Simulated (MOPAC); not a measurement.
# PM6-D3 run of SnH2SClF (SMILES [F][SnH]([SH])[Cl]), part 2 of 2

MOPAC 23.2.5. The steps go on from the part before.

## (3) The doublet cation: the energy at PM6-D3

Input file run.mop:

```
UHF DOUBLET 1SCF DISP CHARGE=1 PM6-D3 THREADS=1 AUX(PRECISION=6)


F     -1.843831 1     0.303396 1    -0.669265 1
Sn     0.100433 1    -0.046127 1    -0.608735 1
S      0.820105 1     1.174282 1     1.338023 1
Cl     0.054924 1    -2.324130 1    -0.130422 1
H      0.846936 1     0.314871 1    -2.066050 1
H     -0.257698 1     0.943291 1     2.132148 1
```

Launch:

```console
mopac run.mop
```

run.out:

```text
MOPAC v23.2.5
PM6-D3 CALCULATION RESULTS

 *  PM6-D3     - CORRECT DISPERSION USING D3 METHOD
 *  DOUBLET    - SPIN STATE DEFINED AS A DOUBLET
 *  UHF        - UNRESTRICTED HARTREE-FOCK CALCULATION
 *
 *
 *
 *                 CHARGE ON SYSTEM = +1
 *
 *
 *
 *  1SCF       - DO 1 SCF AND THEN STOP
 *  THREADS=1  - MULTI-THREADING NOT USED
 *  AUX        - OUTPUT AUXILIARY INFORMATION
 *  DISP       - PRINT DISPERSION AND HYDROGEN BOND ENERGIES
UHF DOUBLET 1SCF DISP CHARGE=1 PM6-D3 THREADS=1 AUX(PRECISION=6)

   ATOM   CHEMICAL          X               Y               Z
  NUMBER   SYMBOL      (ANGSTROMS)     (ANGSTROMS)     (ANGSTROMS)

     1       F         -1.84383100  *   0.30339600  *  -0.66926500  *
     2      Sn          0.10043300  *  -0.04612700  *  -0.60873500  *
     3       S          0.82010500  *   1.17428200  *   1.33802300  *
     4      Cl          0.05492400  *  -2.32413000  *  -0.13042200  *
     5       H          0.84693600  *   0.31487100  *  -2.06605000  *
     6       H         -0.25769800  *   0.94329100  *   2.13214800  *

          CARTESIAN COORDINATES

    NO.       ATOM           X           Y           Z

     1         F         -1.8438      0.3034     -0.6693
     2        Sn          0.1004     -0.0461     -0.6087
     3         S          0.8201      1.1743      1.3380
     4        Cl          0.0549     -2.3241     -0.1304
     5         H          0.8469      0.3149     -2.0661
     6         H         -0.2577      0.9433      2.1321

           Empirical Formula: H2 F Sn S Cl  =     6 atoms

      MOLECULAR POINT GROUP   :   C1

 DOUBLET STATE CALCULATION

          UHF CALCULATION, NO. OF ALPHA ELECTRONS =   13
                           NO. OF BETA  ELECTRONS =   12

 -------------------------------------------------------------------------------
 UHF DOUBLET 1SCF DISP CHARGE=1 PM6-D3 THREADS=1 AUX(PRECISION=6)

     1SCF WAS SPECIFIED, SO BFGS WAS NOT USED
     SCF FIELD WAS ACHIEVED

                              PM6-D3 CALCULATION

          FINAL HEAT OF FORMATION =        127.75625 KCAL/MOL =     534.53213 KJ/MOL

          TOTAL ENERGY            =     -22914.42917 KCAL/MOL = ELECTRONIC ENERGY + CORE-CORE REPULSION
          ENERGY OF ATOMS         =      23043.21922 KCAL/MOL
                              SUM =        128.79005 KCAL/MOL
          DISPERSION ENERGY       =         -0.97599 KCAL/MOL
          H-BOND ENERGY           =         -0.05781 KCAL/MOL
                              SUM =        127.75625 KCAL/MOL = FINAL HEAT OF FORMATION

          TOTAL ENERGY            =       -993.66370 EV
          ELECTRONIC ENERGY       =      -2178.47351 EV
          CORE-CORE REPULSION     =       1184.80981 EV
          COSMO AREA              =        135.24 SQUARE ANGSTROMS
          COSMO VOLUME            =        128.97 CUBIC ANGSTROMS

          IONIZATION POTENTIAL    =         15.488159 EV
          ALPHA SOMO LUMO (EV)    =        -15.506 -6.924
          BETA  SOMO LUMO (EV)    =        -15.488 -9.204
          NO. OF ALPHA ELECTRONS  =         13
          NO. OF BETA  ELECTRONS  =         12
          MOLECULAR WEIGHT        =        207.2172         POINT GROUP:  C1

          MOLECULAR DIMENSIONS (Angstroms)

            Atom       Atom       Distance
            H     6    H     5     4.38634
           Cl     4    S     3     3.47031
            F     1    S     3     2.70524

          SCF CALCULATIONS        =          1

          WALL-CLOCK TIME         =      0.023 SECONDS
          COMPUTATION TIME        =      0.023 SECONDS

   ATOM   CHEMICAL          X               Y               Z
  NUMBER   SYMBOL      (ANGSTROMS)     (ANGSTROMS)     (ANGSTROMS)

     1       F         -1.84383100  *   0.30339600  *  -0.66926500  *
     2      Sn          0.10043300  *  -0.04612700  *  -0.60873500  *
     3       S          0.82010500  *   1.17428200  *   1.33802300  *
     4      Cl          0.05492400  *  -2.32413000  *  -0.13042200  *
     5       H          0.84693600  *   0.31487100  *  -2.06605000  *
     6       H         -0.25769800  *   0.94329100  *   2.13214800  *

                             CARTESIAN COORDINATES

   1    F       -1.843831000     0.303396000    -0.669265000
   2   Sn        0.100433000    -0.046127000    -0.608735000
   3    S        0.820105000     1.174282000     1.338023000
   4   Cl        0.054924000    -2.324130000    -0.130422000
   5    H        0.846936000     0.314871000    -2.066050000
   6    H       -0.257698000     0.943291000     2.132148000

           Empirical Formula: H2 F Sn S Cl  =     6 atoms

      MOLECULAR POINT GROUP   :   C1

          ALPHA EIGENVALUES
 -42.78937 -36.47823 -30.67536 -22.46121 -20.21950 -19.31687 -19.14171 -18.02212
 -17.76863 -17.33797 -16.98789 -15.58738 -15.50636  -6.92423  -6.84993  -5.94187
  -5.90363  -5.69030  -5.68792  -4.22077  -3.68681  -3.38593  -1.86165  85.36471
  85.62874  85.72048  86.66649  86.66894

           BETA EIGENVALUES
 -42.78245 -32.16130 -30.59627 -22.40721 -19.78313 -19.30406 -19.01980 -17.93129
 -17.42784 -16.76623 -15.55009 -15.48816  -9.20414  -7.11032  -6.62284  -6.15109
  -5.69686  -5.67297  -5.54948  -4.12317  -3.63120  -3.26564  -1.87610  85.38931
  85.64607  85.74025  86.66676  86.66939

              NET ATOMIC CHARGES AND DIPOLE CONTRIBUTIONS

  ATOM NO.   TYPE          CHARGE      No. of ELECS.   s-Pop       p-Pop       d-Pop
    1          F          -0.453981        7.4540     1.97969     5.47429
    2         Sn           1.254741        2.7453     1.19155     1.55371
    3          S           0.231857        5.7681     1.91748     3.67541     0.17525
    4         Cl          -0.292409        7.2924     1.99777     5.29228     0.00236
    5          H           0.033036        0.9670     0.96696
    6          H           0.226756        0.7732     0.77324
 DIPOLE           X         Y         Z       TOTAL
 POINT-CHG.     5.183     5.711     2.539     8.120
 HYBRID        -0.115     0.228     1.355     1.379
 SUM            5.068     5.938     3.894     8.725

          ATOMIC ORBITAL ELECTRON POPULATIONS

     Atom    s        px        py        pz      x^2-y^2     xz        z^2       yz        xy
    1  F   1.97969   1.51758   1.97278   1.98393
    2 Sn   1.19155   0.48655   0.50128   0.56589
    3  S   1.91748   1.25392   1.16173   1.25976   0.03582   0.06464   0.01182   0.03805   0.02492
    4 Cl   1.99777   1.97266   1.36662   1.95300   0.00100   0.00002   0.00033   0.00056   0.00045
    5  H   0.96696
    6  H   0.77324

                    (SZ)    =    0.500000
                    (S**2)  =    0.758853

          ATOMIC ORBITAL SPIN POPULATIONS

    Atom   Total    s     px     py     pz   x^2-y^2  xz     z^2    yz     xy
         Atomic
    1  F  0.0025  0.000  0.003 -0.000 -0.001
    2 Sn -0.0289 -0.001 -0.002 -0.010 -0.015
    3  S  1.0411  0.020  0.197  0.671  0.174  0.000 -0.007 -0.000 -0.009 -0.005
    4 Cl  0.0144 -0.000  0.001  0.015 -0.001 -0.000  0.000 -0.000 -0.000 -0.000
    5  H -0.0041 -0.004
    6  H -0.0250 -0.025

 *                    *
 * JOB ENDED NORMALLY *
 *                    *

 TOTAL JOB TIME:             0.04 SECONDS

 == MOPAC DONE ==
```

Run time: 0.06 s. Hardware: 1 thread of Arm Neoverse N1, shared host.

## (4) What came out

The summary covers parts 1 to 2.

Level: PM6-D3.

```
                                          quantity           value
                  run 2, PM6-D3: heat of formation  -94.8 kcal/mol
         run 2, PM6-D3: lowest harmonic wavenumber         79 cm⁻¹
        run 2, PM6-D3: highest harmonic wavenumber       2653 cm⁻¹
                  run 2, PM6-D3: zero-point energy     52.1 kJ/mol
                      doublet cation: total energy    -36.51647 Eh
        doublet cation: HOMO energy (over α and β)       -15.49 eV
        doublet cation: LUMO energy (over α and β)        -9.20 eV
                 doublet cation: dispersion energy    -4.08 kJ/mol
                 doublet cation: heat of formation  127.8 kcal/mol
                              doublet cation: ⟨S²⟩           0.759
vertical ionisation energy (to the doublet cation)        9.653 eV
```

**Reading.** Removing an electron at fixed nuclei costs 9.65 eV (931 kJ/mol). All 12 modes (run 2, PM6-D3) are real, so the shape is a minimum at this level.
